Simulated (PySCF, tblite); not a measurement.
# C5H12F2GeO: geometry, infrared bands and NMR shifts

Wanted: the infrared bands and NMR shifts of C5H12F2GeO (`CC[C@@H](CF)[Ge@@H]([F])[O]C`), by calculation.

The runs use tblite 0.8.0 and PySCF 2.14.0, with density-fitted response routines of our own; the level of theory stands in each step. All values are computed, except where a source is named. Atoms are numbered from 0 throughout.

### 1 The starting structure

21 atoms, charge 0, multiplicity 1; geometry from: force field or distance geometry start.

Bonds of the start (Å): C0–C1 1.53, C1–C2 1.53, C2–C3 1.54, C3–F4 1.38, C2–Ge5 1.95, Ge5–F6 1.76, Ge5–O7 1.81, O7–C8 1.41, C0–H9 1.10, C0–H10 1.11, C0–H11 1.11, C1–H12 1.13, C1–H13 1.10, C2–H14 1.12, C3–H15 1.09, C3–H16 1.12, Ge5–H17 1.55, C8–H18 1.11, C8–H19 1.11, C8–H20 1.11.

### 2 Geometry optimisation with GFN2-xTB

What the job is given:

```
{"job": {"kind": "relax", "xc": "GFN2-xTB", "basis": "xTB"}, "charge": 0, "multiplicity": 1}
C     -1.453300    -1.955100     0.418000
C     -1.508700    -0.449200     0.709200
C     -0.986100     0.397500    -0.455900
C     -1.297900     1.892200    -0.234600
F     -2.664900     2.095200    -0.172500
Ge     0.931500     0.176500    -0.716800
F      1.494300     1.285900    -1.963700
O      1.792600     0.541000     0.836700
C      3.109000     0.065200     0.713900
H     -0.419600    -2.306300     0.320000
H     -1.935200    -2.511200     1.254600
H     -2.025800    -2.180700    -0.511700
H     -0.908200    -0.242400     1.640700
H     -2.555400    -0.187300     0.939600
H     -1.508200     0.095000    -1.393900
H     -0.883100     2.492900    -1.045300
H     -0.840800     2.232400     0.730600
H      1.236800    -1.279700    -1.168600
H      3.125900    -1.031800     0.577000
H      3.646500     0.585700    -0.107900
H      3.641900     0.301100     1.658500
```

On the command line:

```sh
> OMP_NUM_THREADS=1 python probes_run.py task.json out
```

One launch serves the whole session: the jobs run in the order shown.

Log:

```text
step      E/eV     max force
  0    -879.69305    1.395
  1    -879.81960    0.880
  2    -879.88459    0.529
  3    -879.91427    0.407
  4    -879.94249    0.359
  5    -879.96728    0.371
  6    -879.99560    0.426
  7    -880.01818    0.351
  8    -880.03609    0.360
  9    -880.04994    0.343
 10    -880.05960    0.236
 11    -880.06586    0.228
 12    -880.07070    0.200
 13    -880.07585    0.242
 14    -880.08168    0.224
 15    -880.08699    0.144
 16    -880.09088    0.167
 17    -880.09399    0.156
 18    -880.09760    0.232
 19    -880.10263    0.251
 20    -880.10868    0.243
 21    -880.11398    0.183
 22    -880.11765    0.137
 23    -880.12036    0.153
 24    -880.12251    0.120
 25    -880.12422    0.105
 26    -880.12565    0.084
 27    -880.12707    0.119
 28    -880.12870    0.129
 29    -880.13056    0.097
 30    -880.13236    0.085
 31    -880.13385    0.084
 32    -880.13501    0.103
 33    -880.13594    0.095
 34    -880.13687    0.079
 35    -880.13788    0.082
 36    -880.13890    0.095
 37    -880.13984    0.089
 38    -880.14064    0.083
 39    -880.14137    0.102
 40    -880.14209    0.096
 41    -880.14283    0.075
 42    -880.14356    0.080
 43    -880.14433    0.090
 44    -880.14523    0.091
 45    -880.14627    0.092
 46    -880.14737    0.114
 47    -880.14830    0.105
 48    -880.14892    0.075
 49    -880.14941    0.056
 50    -880.14982    0.057
 51    -880.15028    0.048
 52    -880.15064    0.058
 53    -880.15101    0.045
 54    -880.15125    0.030
 55    -880.15142    0.027
 56    -880.15157    0.037
 57    -880.15172    0.035
 58    -880.15187    0.023
 59    -880.15200    0.025
 60    -880.15212    0.030
 61    -880.15225    0.037
 62    -880.15239    0.029
 63    -880.15253    0.028
 64    -880.15267    0.026
 65    -880.15282    0.036
 66    -880.15297    0.035
 67    -880.15310    0.020
 68    -880.15319    0.020
 69    -880.15328    0.023
 70    -880.15337    0.031
 71    -880.15347    0.025
 72    -880.15356    0.018
 73    -880.15361    0.014
 74    -880.15367    0.022
 75    -880.15374    0.027
 76    -880.15382    0.025
 77    -880.15391    0.021
 78    -880.15397    0.015
 79    -880.15400    0.014
 80    -880.15403    0.010
```

The steps of the relaxation: (not every step is listed)

| step | energy from step 0 (eV) | largest force (eV/Å) |
| --- | --- | --- |
| 0 | 0.0000 | 1.3950 |
| 1 | -0.1266 | 0.8803 |
| 2 | -0.1915 | 0.5289 |
| 3 | -0.2212 | 0.4072 |
| 4 | -0.2494 | 0.3587 |
| 5 | -0.2742 | 0.3711 |
| 6 | -0.3025 | 0.4262 |
| 7 | -0.3251 | 0.3513 |
| 8 | -0.3430 | 0.3600 |
| 14 | -0.3886 | 0.2241 |
| 20 | -0.4156 | 0.2435 |
| 26 | -0.4326 | 0.0841 |
| 32 | -0.4420 | 0.1027 |
| 38 | -0.4476 | 0.0831 |
| 44 | -0.4522 | 0.0907 |
| 50 | -0.4568 | 0.0567 |
| 56 | -0.4585 | 0.0367 |
| 62 | -0.4593 | 0.0294 |
| 68 | -0.4601 | 0.0199 |
| 74 | -0.4606 | 0.0218 |
| 75 | -0.4607 | 0.0268 |
| 76 | -0.4608 | 0.0247 |
| 77 | -0.4609 | 0.0205 |
| 78 | -0.4609 | 0.0147 |
| 79 | -0.4610 | 0.0144 |
| 80 | -0.4610 | 0.0097 |

Close pairs (by a distance rule), those that changed most:

| bond | before (Å) | after (Å) | change (Å) |
| --- | --- | --- | --- |
| Ge5–O7 | 1.813 | 1.749 | -0.064 |
| C2–Ge5 | 1.948 | 2.006 | +0.058 |
| C1–H12 | 1.127 | 1.092 | -0.035 |
| Ge5–H17 | 1.555 | 1.525 | -0.030 |
| C0–H10 | 1.114 | 1.087 | -0.027 |
| C0–H11 | 1.115 | 1.088 | -0.027 |
| C3–H16 | 1.121 | 1.094 | -0.026 |
| C2–C3 | 1.543 | 1.520 | -0.023 |

The end geometry stands in the next job.

### 3 Vibrational analysis with GFN2-xTB

What the job is given:

```
{"job": {"kind": "ir", "xc": "GFN2-xTB", "basis": "xTB"}, "charge": 0, "multiplicity": 1}
C     -1.522426    -1.946317     0.472207
C     -1.580200    -0.449209     0.732474
C     -1.065167     0.356935    -0.456192
C     -1.158110     1.852515    -0.200469
F     -2.474520     2.223646    -0.045964
Ge     0.845062    -0.071929    -0.891516
F      1.503052     1.236553    -1.901014
O      1.722040     0.072208     0.615111
C      3.127916     0.140831     0.788014
H     -0.486370    -2.262646     0.341250
H     -1.943610    -2.496426     1.309640
H     -2.079388    -2.204657    -0.426345
H     -0.977951    -0.208273     1.611069
H     -2.610680    -0.145798     0.934404
H     -1.666288     0.123212    -1.339788
H     -0.766664     2.432027    -1.043225
H     -0.641330     2.132425     0.722815
H      1.293924    -1.253965    -1.743635
H      3.583584    -0.844339     0.670426
H      3.584155     0.830294     0.076001
H      3.304051     0.499857     1.802599
```

Log:

```text
mode    cm-1     km/mol
  1      28.8      0.36
  2      65.5      0.24
  3      67.0      5.66
  4      84.8      1.11
  5      87.6      0.07
  6     105.4      8.76
  7     116.2      7.50
  8     157.4     12.71
  9     180.0      0.73
 10     219.3     11.51
 11     240.0      1.45
 12     259.8     18.81
 13     309.9     22.96
 14     351.5      1.66
 15     436.7     99.63
 16     447.1     54.09
 17     481.0    105.89
 18     586.1     88.58
 19     626.2     62.10
 20     649.4     92.77
 21     836.3      3.03
 22     870.0      0.74
 23     965.3      8.85
 24    1015.6    100.35
 25    1041.1     90.90
 26    1048.8     70.59
 27    1067.5     29.77
 28    1113.5      7.99
 29    1127.0      2.13
 30    1130.0      6.48
 31    1136.4     12.01
 32    1180.9      3.14
 33    1219.3      1.92
 34    1257.5      1.05
 35    1286.4      4.31
 36    1326.3      6.16
 37    1346.4      1.69
 38    1408.3      1.26
 39    1409.5      1.87
 40    1438.4      2.37
 41    1473.4      4.98
 42    1478.0      2.23
 43    1478.3      2.22
 44    1487.8      2.94
 45    1495.1      5.07
 46    1776.9    433.46
 47    2929.1     16.06
 48    2939.8     19.13
 49    2947.9     31.64
 50    2954.7     36.05
 51    2966.3     26.96
 52    2967.6      8.92
 53    2981.0     25.37
 54    2984.1     26.94
 55    2988.5     70.66
 56    3026.6     38.51
 57    3045.6     26.74
```

The strongest bands and the atoms that carry them (share of the mass-weighted mode):

| cm⁻¹ | km/mol | atoms |
| --- | --- | --- |
| 437 | 99.6 | F6 49 %, Ge5 12 %, C2 10 % |
| 481 | 105.9 | O7 50 %, Ge5 21 % |
| 586 | 88.6 | H17 64 %, C2 12 % |
| 649 | 92.8 | C2 32 %, H17 29 % |
| 1016 | 100.3 | C3 44 %, F4 32 % |
| 1041 | 90.9 | O7 32 %, C8 30 %, H14 10 % |
| 1777 | 433.5 | H17 98 % |
| 2988 | 70.7 | H9 82 % |

### 4 NMR shieldings: PBE0/pcSseg-1

The job, as its differences from that of step 3:

```diff
@@ -1,2 +1,2 @@
-{"job": {"kind": "ir", "xc": "GFN2-xTB", "basis": "xTB"}, "charge": 0, "multiplicity": 1}
+{"job": {"kind": "nmr", "xc": "PBE0", "basis": "pcSseg-1"}, "charge": 0, "multiplicity": 1}
 C     -1.522426    -1.946317     0.472207
```

Method: GIAO PBE0/pcSseg-1 NMR shielding, non-relativistic, gas phase.

Log:

```text
coarse grid: 78760 points
cycle   1  E = -2548.4553659461  dE =  1.187e-01  |g| = 1.325e+00  |ddm| = 3.999e+00
cycle   2  E = -2548.1018369178  dE =  3.535e-01  |g| = 1.966e+00  |ddm| = 2.070e+00
cycle   3  E = -2548.6691318815  dE = -5.673e-01  |g| = 2.243e-01  |ddm| = 1.453e+00
cycle   4  E = -2548.6766001138  dE = -7.468e-03  |g| = 9.096e-02  |ddm| = 1.948e-01
cycle   5  E = -2548.6778664287  dE = -1.266e-03  |g| = 2.081e-02  |ddm| = 7.092e-02
cycle   6  E = -2548.6779315563  dE = -6.513e-05  |g| = 7.341e-03  |ddm| = 1.698e-02
cycle   7  E = -2548.6779396650  dE = -8.109e-06  |g| = 1.561e-03  |ddm| = 5.588e-03
final grid: 167960 points
cycle   8  E = -2548.6779056172  dE =  3.242e-07  |g| = 2.237e-03  |ddm| = 3.678e-03
cycle   9  E = -2548.6779043865  dE =  1.231e-06  |g| = 3.452e-03  |ddm| = 4.177e-03
cycle  10  E = -2548.6779065817  dE = -2.195e-06  |g| = 2.683e-04  |ddm| = 2.461e-03
cycle  11  E = -2548.6779065946  dE = -1.291e-08  |g| = 4.245e-05  |ddm| = 2.080e-04
cycle  12  E = -2548.6779065949  dE = -2.574e-10  |g| = 7.838e-06  |ddm| = 2.995e-05
converged SCF energy = -2548.6779065949

GIAO shielding tensors (ppm)
atom      isotropic    diamagn.    paramagn.     s11        s22        s33       span
  0 C      168.410     249.083     -80.673    158.974    161.908    184.347     25.373
  1 C      162.542     248.884     -86.341    149.811    164.831    172.985     23.173
  2 C      139.538     255.434    -115.896    116.289    149.218    153.106     36.817
  3 C      101.273     244.199    -142.926     64.489     84.428    154.903     90.415
  4 F      417.777     471.175     -53.398    362.923    427.155    463.253    100.330
  5 Ge    1287.886    2758.118   -1470.232   1210.087   1292.903   1360.667    150.580
  6 F      367.404     478.312    -110.908    300.226    384.342    417.645    117.418
  7 O      303.233     406.875    -103.642    222.899    328.137    358.662    135.763
  8 C      130.478     239.442    -108.965     99.209    105.505    186.719     87.510
  9 H       30.905      31.984      -1.080     25.668     32.169     34.877      9.209
 10 H       30.278      28.624       1.654     25.621     26.959     38.253     12.632
 11 H       30.717      30.303       0.413     26.730     28.540     36.879     10.149
 12 H       29.973      33.049      -3.077     26.620     29.018     34.280      7.660
 13 H       29.530      30.838      -1.308     23.396     29.612     35.583     12.187
 14 H       29.651      33.740      -4.089     27.324     28.209     33.419      6.095
 15 H       26.471      29.810      -3.339     20.001     29.190     30.223     10.223
 16 H       26.889      30.811      -3.922     21.444     28.778     30.446      9.003
 17 H       25.396      29.394      -3.998     18.549     20.597     37.042     18.492
 18 H       27.896      27.477       0.419     23.271     25.150     35.268     11.997
 19 H       27.628      27.417       0.211     22.391     25.660     34.835     12.444
 20 H       27.643      27.716      -0.073     22.954     25.053     34.923     11.970
```

Wall time 34 s (1 thread of AMD EPYC 9R45, shared host); peak memory 1 GiB.

Shifts follow as δ = σ(reference) − σ, with reference shieldings (ppm) from runs at the same level and on the same kind of geometry: 1H TMS 31.72, 13C TMS 186.9, 19F CFCl3 170.9, 17O H2O 336.1, 73Ge GeMe4 1331. The references are single molecules in the gas phase, so shifts against H2O, NH3, PH3, H3PO4 or CFCl3 are not on the usual liquid scales and can be off by tens of ppm. Atoms listed in one row are averaged.

| atoms | environment | σ (ppm) | δ (ppm) |
| --- | --- | --- | --- |
| C3 | sp3 CH2 bonded to F | 101.3 | 85.7 |
| C8 | methyl carbon bonded to O | 130.5 | 56.4 |
| C2 | sp3 CH bonded to Ge | 139.5 | 47.4 |
| C1 | sp3 CH2 | 162.5 | 24.4 |
| C0 | methyl carbon | 168.4 | 18.5 |
| H17 | hydrogen on a germanium bonded to C, F, O | 25.40 | 6.32 |
| H15 | hydrogen on an sp3 CH2 bonded to F | 26.47 | 5.25 |
| H16 | hydrogen on an sp3 CH2 bonded to F | 26.89 | 4.83 |
| H18, H19, H20 | hydrogen on a methyl carbon bonded to O | 27.72 | 3.99 |
| H13 | hydrogen on an sp3 CH2 | 29.53 | 2.19 |
| H14 | hydrogen on an sp3 CH bonded to Ge | 29.65 | 2.07 |
| H12 | hydrogen on an sp3 CH2 | 29.97 | 1.74 |
| H9, H10, H11 | hydrogen on a methyl carbon | 30.63 | 1.08 |
| F6 | fluorine bonded to Ge | 367.4 | -196.5 |
| F4 | fluorine on an sp3 carbon | 417.8 | -246.8 |
| Ge5 | germanium bonded to C, F, O, H | 1288 | 43 |
| O7 | oxygen bonded to C, Ge | 303.2 | 32.8 |

Charges from the same density, by scheme (e):

| atoms | Mulliken | IAO | Hirshfeld | ESP fit |
| --- | --- | --- | --- | --- |
| C0 | -0.27 | -0.41 | -0.11 | -0.45 |
| C1 | -0.21 | -0.25 | -0.07 | 0.17 |
| C2 | -0.63 | -0.35 | -0.09 | -0.29 |
| C3 | 0.26 | 0.04 | 0.02 | 0.09 |
| F4 | -0.34 | -0.33 | -0.12 | -0.25 |
| Ge5 | 1.12 | 1.20 | 0.53 | 0.62 |
| F6 | -0.51 | -0.55 | -0.27 | -0.37 |
| O7 | -0.75 | -0.62 | -0.24 | -0.31 |
| C8 | 0.00 | -0.20 | -0.04 | -0.24 |

Mayer bond orders: C0–C1 1.06, C1–C2 0.97, C2–C3 1.01, C3–F4 0.88, C2–Ge5 0.88, Ge5–F6 0.76, Ge5–O7 0.82, O7–C8 0.89.

### 5 What came out

| quantity | value |
| --- | --- |
| strongest single infrared mode (GFN2-xTB) | 1777 cm⁻¹, 433 km/mol |
| zero-point energy (GFN2-xTB) | 101.0 kcal/mol |
| 13C shifts against TMS (PBE0/pcSseg-1) | 85.7, 56.4, 47.4, 24.4, 18.5 ppm |
| 1H shifts against TMS (PBE0/pcSseg-1, means over atoms taken as alike) | 6.32, 5.25, 4.83, 3.99, 2.19, 2.07, 1.74, 1.08 ppm |
| 19F shifts against CFCl3 (PBE0/pcSseg-1) | -196.5, -246.8 ppm |
| 73Ge shifts against GeMe4 (PBE0/pcSseg-1) | 43 ppm |
| 17O shifts against H2O (PBE0/pcSseg-1) | 32.8 ppm |

Over 80 steps the energy fell by 0.461 eV; of the close pairs, Ge5–O7 changed most, 1.813 to 1.749 Å. All 57 modes are real, so the xTB geometry is a minimum. The strongest single mode, at 1777 cm⁻¹, moves mainly H17. GFN2-xTB is a fitted tight-binding method: band positions and strengths are rough. Its intensities can rank the bands wrongly. At PBE0/pcSseg-1: Shielding is most anisotropic at Ge5 (span 151 ppm, paramagnetic term -1470 ppm). Spin-orbit coupling is left out, which matters for shieldings and couplings at and beside the heavy atoms.
